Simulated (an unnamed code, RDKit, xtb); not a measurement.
# CH10BNSi2: which of the isomers drawn lies lowest?, part 2 of 2

A sample of isomers of CH10BNSi2 is drawn. Aim: find which of them has the lowest free energy at 298.15 K, then its properties. The sample is small against all isomers, and the most stable one of this formula need not be in it.

xtb, the unnamed code and PySCF; isolated molecules.

## 9. Energies at the top level

Single points at CCSD(T)/def2-SVP + MP2/def2-TZVPP - MP2/def2-SVP on the refined geometries decide the order.

c391a, CCSD(T)/def2-SVP:

The input, input.yaml:

```yaml
crystal:
  periodic: [false, false, false]
  atoms:
    - symbol: C
      position_ang: [-1.325994, 0.865768, -0.680424]
    - symbol: B
      position_ang: [1.878815, -0.676535, -0.011545]
    - symbol: "N"
      position_ang: [1.307338, 0.376486, 0.739169]
    - symbol: Si
      position_ang: [2.310051, 1.640233, 1.484022]
    - symbol: Si
      position_ang: [-0.472385, 0.398183, 0.925496]
    - symbol: H
      position_ang: [1.157867, -1.526640, -0.489496]
    - symbol: H
      position_ang: [3.073721, -0.739933, -0.185806]
    - symbol: H
      position_ang: [2.245468, 1.547950, 2.971620]
    - symbol: H
      position_ang: [3.714728, 1.479959, 1.026544]
    - symbol: H
      position_ang: [1.797476, 2.984511, 1.086315]
    - symbol: H
      position_ang: [-0.771923, 1.412288, 1.981064]
    - symbol: H
      position_ang: [-0.930739, -0.937420, 1.398804]
    - symbol: H
      position_ang: [-1.099923, 0.133306, -1.471640]
    - symbol: H
      position_ang: [-2.419506, 0.892466, -0.541362]
    - symbol: H
      position_ang: [-0.999960, 1.859668, -1.026585]
basis:
  gaussian: {orbitals: def2-SVP}
correlation: {method: ccsd_t, frozen_orbitals: {"N": 1, C: 1, B: 1, Si: 5, H: 0}}
```

The run is started by

```
$ dft run input.yaml --threads 2 --pin off --max-ram 5220MiB --events-out events.jsonl --progress --plain --runs-dir runs
```

Standard output, cut to the lines that bear on the results:

```text
Warning: RAYON_NUM_THREADS=2 ignored (pool sized by the plan → 2); use --threads N
Functional definition: HF
  name "HF"
[...]
1279 factors; integrals over basis functions are off by at most 1.3e-3 eV
[...]
mean field -19061.53198248 eV, -700.4983799858 hartree, gradient 3.3e-6 eV, S^2 0.000000; 0 other end points of the search recorded, 0 dependent functions left out
13 core orbitals not correlated: weight in the atoms' cores, before any rotation towards them, 1.000 or more for the frozen orbitals, at most 0.000 for the correlated occupied ones
reference -19061.53198248 eV, -700.4983799858 hartree; 15, 15 occupied and 100, 100 virtual orbitals, 1279 factors
second order -16.37629321 eV of doubles, -0.00000000 eV of singles
cycle   1  -17.72610111 eV  change    -1.3e0 eV  update   1.0e-1
[...]
cycle   9  -18.41884677 eV  change    6.0e-6 eV  update   1.4e-5
perturbative correction -0.52304866 eV, -0.0192216839 hartree
Total energy: -19080.47387792 eV, -701.1944818038 hartree
```

Wall time 14 s (2 threads of Intel Xeon Platinum 8375C at 2.90GHz (Ice Lake), shared host); peak memory 0.76 GiB.

## 10. c391a at MP2/def2-TZVPP

The input, input.yaml:

```yaml
crystal:
  periodic: [false, false, false]
  atoms:
    - {symbol: C, position_ang: [-1.325994, 0.865768, -0.680424]}
    - {symbol: B, position_ang: [1.878815, -0.676535, -0.011545]}
    - {symbol: N, position_ang: [1.307338, 0.376486, 0.739169]}
    - {symbol: Si, position_ang: [2.310051, 1.640233, 1.484022]}
    - {symbol: Si, position_ang: [-0.472385, 0.398183, 0.925496]}
    - {symbol: H, position_ang: [1.157867, -1.526640, -0.489496]}
    - {symbol: H, position_ang: [3.073721, -0.739933, -0.185806]}
    - {symbol: H, position_ang: [2.245468, 1.547950, 2.971620]}
    - {symbol: H, position_ang: [3.714728, 1.479959, 1.026544]}
    - {symbol: H, position_ang: [1.797476, 2.984511, 1.086315]}
    - {symbol: H, position_ang: [-0.771923, 1.412288, 1.981064]}
    - {symbol: H, position_ang: [-0.930739, -0.937420, 1.398804]}
    - {symbol: H, position_ang: [-1.099923, 0.133306, -1.471640]}
    - {symbol: H, position_ang: [-2.419506, 0.892466, -0.541362]}
    - {symbol: H, position_ang: [-0.999960, 1.859668, -1.026585]}
basis:
  gaussian: {orbitals: def2-TZVPP}
correlation: {method: mp2, frozen_orbitals: {"N": 1, C: 1, B: 1, Si: 5, H: 0}}
```

The run is started by

```
$ dft run input.yaml --threads 2 --pin off --max-ram 5220MiB --events-out events.jsonl --progress --plain --runs-dir runs
```

Standard output:

```text
Warning: RAYON_NUM_THREADS=2 ignored (pool sized by the plan → 2); use --threads N
[... 2 set-up lines as earlier in the session ...]
  exchange = exact_x
  correlation = 0
1807 factors; integrals over basis functions are off by at most 1.2e-3 eV
mean field evaluation 1: about -19066.0091 eV, gradient 4.2e1 eV
mean field evaluation 2: about -19066.2594 eV, gradient 4.2e1 eV
mean field evaluation 4: about -19070.8430 eV, gradient 5.4e0 eV
mean field evaluation 8: about -19070.9372 eV, gradient 2.2e-1 eV
mean field -19070.93737967 eV, -700.8440219573 hartree, gradient 4.2e-6 eV, S^2 0.000000; 0 other end points of the search recorded, 0 dependent functions left out
13 core orbitals not correlated: weight in the atoms' cores, before any rotation towards them, 1.000 or more for the frozen orbitals, at most 0.000 for the correlated occupied ones
reference -19070.93737967 eV, -700.8440219573 hartree; 15, 15 occupied and 289, 289 virtual orbitals, 1807 factors
second order -20.28304993 eV of doubles, -0.00000000 eV of singles
Total energy: -19091.22042960 eV, -701.5894102940 hartree
```

Run time: 10 s. Hardware: 2 threads of Intel Xeon Platinum 8375C at 2.90GHz (Ice Lake), shared host; peak memory 0.97 GiB.

## 11. c224d at CCSD(T)/def2-SVP

The input, input.yaml:

```yaml
crystal:
  periodic: [false, false, false]
  atoms:
    - {symbol: C, position_ang: [0.611741, 0.589058, 2.647067]}
    - {symbol: B, position_ang: [-2.294952, 1.545173, 0.070752]}
    - {symbol: "N", position_ang: [-0.246171, -0.393010, -0.118366]}
    - {symbol: Si, position_ang: [-1.253562, 0.475625, -1.305723]}
    - {symbol: Si, position_ang: [-0.738580, 0.051635, 1.464404]}
    - {symbol: H, position_ang: [-2.160514, 2.749920, 0.095903]}
    - {symbol: H, position_ang: [-3.378984, 1.122580, 0.407331]}
    - {symbol: H, position_ang: [-0.382018, 1.227198, -2.266312]}
    - {symbol: H, position_ang: [-2.047446, -0.478997, -2.145755]}
    - {symbol: H, position_ang: [0.451336, -1.103144, -0.323488]}
    - {symbol: H, position_ang: [-1.568391, 1.385233, 1.267545]}
    - {symbol: H, position_ang: [-1.702612, -0.847909, 2.158068]}
    - {symbol: H, position_ang: [0.183664, 0.962185, 3.591488]}
    - {symbol: H, position_ang: [1.258208, -0.272066, 2.889742]}
    - {symbol: H, position_ang: [1.241804, 1.375331, 2.203574]}
basis:
  gaussian:
    orbitals: def2-SVP
correlation:
  method: ccsd_t
  frozen_orbitals: {"N": 1, C: 1, B: 1, Si: 5, H: 0}
magnetization:
  spin_polarized: false
```

The run is started by

```
$ dft run input.yaml --threads 2 --pin off --max-ram 5220MiB --events-out events.jsonl --progress --plain --runs-dir runs
```

Standard output, cut to the lines that bear on the results:

```text
Warning: RAYON_NUM_THREADS=2 ignored (pool sized by the plan → 2); use --threads N
[... 2 set-up lines as earlier in the session ...]
[...]
1284 factors; integrals over basis functions are off by at most 1.3e-3 eV
[...]
mean field -19059.65069798 eV, -700.4292440557 hartree, gradient 1.5e-6 eV, S^2 0.000000; 0 other end points of the search recorded, 0 dependent functions left out
13 core orbitals not correlated: weight in the atoms' cores, before any rotation towards them, 1.000 or more for the frozen orbitals, at most 0.000 for the correlated occupied ones
reference -19059.65069798 eV, -700.4292440557 hartree; 15, 15 occupied and 100, 100 virtual orbitals, 1284 factors
second order -16.73907990 eV of doubles, -0.00000000 eV of singles
cycle   1  -18.10646793 eV  change    -1.4e0 eV  update   9.9e-2
[...]
cycle   9  -18.75253207 eV  change    2.8e-6 eV  update   2.3e-5
perturbative correction -0.55199903 eV, -0.0202855904 hartree
Total energy: -19078.95522908 eV, -701.1386724885 hartree
```

Wall time 13 s (2 threads of Intel Xeon Platinum 8375C at 2.90GHz (Ice Lake), shared host); peak memory 0.76 GiB.

## 12. The ranking

Energies in kcal/mol from c391a; G adds the thermal terms to the CCSD(T)/def2-SVP + MP2/def2-TZVPP - MP2/def2-SVP energy.

```csv
label,SMILES,spin,B3LYP/def2-SVP,HF/def2-SVP,MP2/def2-SVP,CCSD(T)/def2-SVP + MP2/def2-TZVPP - MP2/def2-SVP,G,share at equilibrium,T1
c391a,BN([SiH3])[SiH2]C,singlet,0.0,0.0,0.0,0.0,0.0,100.0 %,0.012
c224d,[CH3][SiH]1[H][BH2][SiH2][NH]1 ‡,singlet,33.1,43.4,35.0,30.2,31.2,< 0.1 %,0.011
c188a,B[Si@@H](C)N[SiH3],singlet,39.2,38.3,42.9,38.6,37.6,< 0.1 %,0.011
```

‡ marks the bonded skeleton alone, with all bonds drawn single: no Lewis structure was assigned that passes a check against the bond lengths.

Lowest found: c391a, `BN([SiH3])[SiH2]C`, a singlet. Bond lengths: B2–N3 1.414 Å, N3–Si4 1.777 Å, C1–Si5 1.878 Å, N3–Si5 1.790 Å, B2–H6 1.213 Å, B2–H7 1.209 Å, Si4–H8 1.492 Å, Si4–H9 1.486 Å, Si4–H10 1.493 Å, Si5–H11 1.494 Å, Si5–H12 1.489 Å, C1–H13 1.102 Å, C1–H14 1.103 Å, C1–H15 1.102 Å. Some angles: B2–N3–Si4 121.6°, B2–N3–Si5 117.8°, Si4–N3–Si5 120.6°, C1–Si5–N3 111.5°, N3–B2–H6 119.4°, N3–B2–H7 121.0°, N3–Si4–H8 110.5°, N3–Si4–H9 109.1°, N3–Si4–H10 109.6°, C1–Si5–H11 110.1°.

```xyz
15

C    -1.3260    0.8658   -0.6804
B     1.8788   -0.6765   -0.0115
N     1.3073    0.3765    0.7392
Si    2.3101    1.6402    1.4840
Si   -0.4724    0.3982    0.9255
H     1.1579   -1.5266   -0.4895
H     3.0737   -0.7399   -0.1858
H     2.2455    1.5479    2.9716
H     3.7147    1.4800    1.0265
H     1.7975    2.9845    1.0863
H    -0.7719    1.4123    1.9811
H    -0.9307   -0.9374    1.3988
H    -1.0999    0.1333   -1.4716
H    -2.4195    0.8925   -0.5414
H    -1.0000    1.8597   -1.0266
```

## 13. Outcome

What follows sums up all 2 parts.

| quantity | value |
| --- | --- |
| lowest structure found | BN([SiH3])[SiH2]C, singlet |
| next finalist | [CH3][SiH]1[H][BH2][SiH2][NH]1 ‡, singlet, 31.2 kcal/mol higher in G |
| share at equilibrium, among the finalists | 100.0 % |
| funnel | 15 starts, 14 minima at GFN2-xTB, 10 screening runs, 3 relaxed, 3 ranked |

In words: The search ends on `BN([SiH3])[SiH2]C`. Among the finalists first place is clear (31.2 kcal/mol); structures outside the list aren't covered. B3LYP/def2-SVP, HF/def2-SVP and MP2/def2-SVP already put its bonding pattern lowest among the structures in one piece. 6 minima inside the window were never screened. The search is not exhaustive (a finite list of starts, one conformer a finalist), so a lower isomer can't be ruled out. Only 4 drawn patterns were tried, so whole families of isomers are missing, and the result ranks this sample alone.

‡ marks the bonded skeleton alone, with all bonds drawn single: no Lewis structure was assigned that passes a check against the bond lengths.
